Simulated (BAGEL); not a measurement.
**C2H6BN (SMILES CC1BN1): HF/STO-3G (density fitting with qzvpp-jkfit)**

What is the vertical ionisation energy of C2H6BN at HF/STO-3G (density fitting with qzvpp-jkfit)? 

The calculation is run with BAGEL 1.2.2.

1 further run of the same task is left out (set aside as unsound or not needed).

## 1. The system as given

C2H6BN: 10 atoms, total charge 0, spin state singlet. As SMILES, `CC1BN1`. Geometry: relaxed at PBE0-D4/def2-TZVP.

Bond lengths: C1–C2 1.507 Å, C2–B3 1.564 Å, C2–N4 1.468 Å, B3–N4 1.343 Å, C1–H5 1.096 Å, C1–H6 1.094 Å, C1–H7 1.093 Å, C2–H8 1.092 Å, B3–H9 1.184 Å, N4–H10 1.003 Å. Some angles: C1–C2–B3 123.9°, C1–C2–N4 118.5°, B3–C2–N4 52.5°, C2–B3–N4 60.1°, C2–N4–B3 67.4°, C1–C2–H8 113.5°, B3–C2–H8 119.4°, N4–C2–H8 114.5°, C2–C1–H5 112.0°, C2–C1–H6 110.3°.

## 2. The energy at HF/STO-3G (density fitting with qzvpp-jkfit)

hf.json

```json
{ "bagel" : [

{
  "title" : "molecule",
  "basis" : "sto-3g",
  "df_basis" : "qzvpp-jkfit",
  "angstrom" : true,
  "geometry" : [
    { "atom" : "C", "xyz" : [   -0.871700,    0.715400,   -0.584800 ] },
    { "atom" : "C", "xyz" : [   -0.193900,   -0.495100,    0.002500 ] },
    { "atom" : "B", "xyz" : [    0.728800,   -0.451600,    1.264200 ] },
    { "atom" : "N", "xyz" : [    1.273100,   -0.527900,    0.038400 ] },
    { "atom" : "H", "xyz" : [   -0.847600,    0.709100,   -1.680400 ] },
    { "atom" : "H", "xyz" : [   -1.921700,    0.746400,   -0.281000 ] },
    { "atom" : "H", "xyz" : [   -0.397800,    1.639500,   -0.244000 ] },
    { "atom" : "H", "xyz" : [   -0.661100,   -1.438800,   -0.287800 ] },
    { "atom" : "H", "xyz" : [    0.968600,   -0.379500,    2.421400 ] },
    { "atom" : "H", "xyz" : [    2.006400,   -0.568700,   -0.645400 ] }
  ]
},
{ "title" : "hf" },
{ "title" : "print", "file" : "orbitals.molden", "orbitals" : true }

]}
```

The run is started by

```console
BAGEL_NUM_THREADS=1 BAGEL hf.json > hf.out
```

Output:

```text
* using 1 threads per process

  ===============================================================
  ===============================================================

  *** Geometry ***

  { "atom" : "C", "xyz" : [     -1.647274,      1.351910,     -1.105112 ] },
  { "atom" : "C", "xyz" : [     -0.366418,     -0.935603,      0.004724 ] },
  { "atom" : "B", "xyz" : [      1.377232,     -0.853400,      2.388992 ] },
  { "atom" : "N", "xyz" : [      2.405810,     -0.997586,      0.072565 ] },
  { "atom" : "H", "xyz" : [     -1.601732,      1.340005,     -3.175496 ] },
  { "atom" : "H", "xyz" : [     -3.631487,      1.410492,     -0.531013 ] },
  { "atom" : "H", "xyz" : [     -0.751733,      3.098206,     -0.461093 ] },
  { "atom" : "H", "xyz" : [     -1.249298,     -2.718938,     -0.543863 ] },
  { "atom" : "H", "xyz" : [      1.830389,     -0.717151,      4.575783 ] },
  { "atom" : "H", "xyz" : [      3.791546,     -1.074687,     -1.219629 ] },

  Number of auxiliary basis functions:      410

  Since a DF basis is specified, we compute 2- and 3-index integrals:
    o Being stored without compression. Storage requirement is 0.002 GB

  Number of basis functions:       26
  Number of electrons      :       30

    * METHOD: MOLECULE                             0.12

  *** RHF ***

  === Nuclear Repulsion ===
   108.6475929836

      * DIIS with orbital gradients will be used.

  === RHF iteration (sto-3g) ===
      0       -156.34492861          0.01162456           0.01
      1       -156.37993451          0.00442246           0.01
      2       -156.38380662          0.00133010           0.01
      3       -156.38427227          0.00009089           0.01
      4       -156.38427538          0.00003774           0.01
      5       -156.38427608          0.00001258           0.01
      6       -156.38427616          0.00000391           0.01
      7       -156.38427617          0.00000070           0.01
      8       -156.38427617          0.00000019           0.01
      9       -156.38427617          0.00000006           0.01
     10       -156.38427617          0.00000002           0.01
     11       -156.38427617          0.00000001           0.01
    * SCF iteration converged.

    * Permanent dipole moment:
           (   -0.254326,     0.014306,     0.267065) a.u.

    * METHOD: HF                                   0.14

    * METHOD: PRINT                                0.00

  ===============================================================
```

It took 0.42 s on 1 thread of Arm Neoverse V1, shared host; peak memory 0.082 GiB.

## 3. The doublet cation at the same level

input.json

```json
{ "bagel" : [

{
  "title" : "molecule",
  "basis" : "sto-3g",
  "df_basis" : "qzvpp-jkfit",
  "angstrom" : true,
  "geometry" : [
    { "atom" : "C", "xyz" : [      -0.871700,       0.715400,      -0.584800 ] },
    { "atom" : "C", "xyz" : [      -0.193900,      -0.495100,       0.002500 ] },
    { "atom" : "B", "xyz" : [       0.728800,      -0.451600,       1.264200 ] },
    { "atom" : "N", "xyz" : [       1.273100,      -0.527900,       0.038400 ] },
    { "atom" : "H", "xyz" : [      -0.847600,       0.709100,      -1.680400 ] },
    { "atom" : "H", "xyz" : [      -1.921700,       0.746400,      -0.281000 ] },
    { "atom" : "H", "xyz" : [      -0.397800,       1.639500,      -0.244000 ] },
    { "atom" : "H", "xyz" : [      -0.661100,      -1.438800,      -0.287800 ] },
    { "atom" : "H", "xyz" : [       0.968600,      -0.379500,       2.421400 ] },
    { "atom" : "H", "xyz" : [       2.006400,      -0.568700,      -0.645400 ] }
  ]
},

{
  "title" : "uhf",
  "charge" : 1,
  "nopen" : 1
},

{
  "title" : "print",
  "file" : "orbitals.molden",
  "orbitals" : true
}

]}
```

The run is started by

```console
BAGEL_NUM_THREADS=1 BAGEL input.json > input.out
```

Output:

```text
* using 1 threads per process

  ===============================================================
  ===============================================================

  *** Geometry ***

  { "atom" : "C", "xyz" : [     -1.647274,      1.351910,     -1.105112 ] },
  { "atom" : "C", "xyz" : [     -0.366418,     -0.935603,      0.004724 ] },
  { "atom" : "B", "xyz" : [      1.377232,     -0.853400,      2.388992 ] },
  { "atom" : "N", "xyz" : [      2.405810,     -0.997586,      0.072565 ] },
  { "atom" : "H", "xyz" : [     -1.601732,      1.340005,     -3.175496 ] },
  { "atom" : "H", "xyz" : [     -3.631487,      1.410492,     -0.531013 ] },
  { "atom" : "H", "xyz" : [     -0.751733,      3.098206,     -0.461093 ] },
  { "atom" : "H", "xyz" : [     -1.249298,     -2.718938,     -0.543863 ] },
  { "atom" : "H", "xyz" : [      1.830389,     -0.717151,      4.575783 ] },
  { "atom" : "H", "xyz" : [      3.791546,     -1.074687,     -1.219629 ] },

  Number of auxiliary basis functions:      410

  Since a DF basis is specified, we compute 2- and 3-index integrals:
    o Being stored without compression. Storage requirement is 0.002 GB

  Number of basis functions:       26
  Number of electrons      :       30

    * METHOD: MOLECULE                             0.12

  *** Open-shell HF ***

  === Nuclear Repulsion ===
   108.6475929836

      * DIIS with orbital gradients will be used.

  === UHF iteration (sto-3g) ===
      0       -156.00549085          0.03451167           0.01
      1       -156.07445247          0.01390497           0.01
      2       -156.08302232          0.00673941           0.01
      3       -156.08524837          0.00166177           0.01
      4       -156.08575857          0.00065715           0.01
      5       -156.08588076          0.00036012           0.01
      6       -156.08593660          0.00017032           0.01
      7       -156.08594778          0.00009150           0.01
      8       -156.08595168          0.00001840           0.01
      9       -156.08595198          0.00001073           0.01
[... 19 lines of this table left out ...]
     29       -156.08595226          0.00000004           0.01
     30       -156.08595226          0.00000002           0.01
     31       -156.08595226          0.00000001           0.01
     32       -156.08595226          0.00000001           0.01
    * SCF iteration converged.

    * S^2 (UHF) is 0.7564

    * Permanent dipole moment:
           (   -0.301686,     0.395548,    -0.169412) a.u.

    * METHOD: UHF                                  0.46

    * METHOD: PRINT                                0.00

  ===============================================================
```

It took 0.74 s on 1 thread of Arm Neoverse V1, shared host; peak memory 0.082 GiB.

## 4. Outcome

Level: HF/STO-3G (density fitting with qzvpp-jkfit).

```
                                          quantity          value
                      singlet C2H6BN: total energy  -156.38428 Eh
                     singlet C2H6BN: dipole moment         0.94 D
                       singlet C2H6BN: HOMO energy       -9.00 eV
                       singlet C2H6BN: LUMO energy        9.09 eV
                     singlet C2H6BN: HOMO–LUMO gap       18.09 eV
                      doublet cation: total energy  -156.08595 Eh
                              doublet cation: ⟨S²⟩          0.756
vertical ionisation energy (to the doublet cation)       8.118 eV
```

What this shows: Removing an electron at fixed nuclei costs 8.12 eV (783 kJ/mol). −ε(HOMO) before ionisation, 9.00 eV, is 0.88 eV above this ionisation energy. In a minimal basis such a difference can be off by several eV, whatever the method.
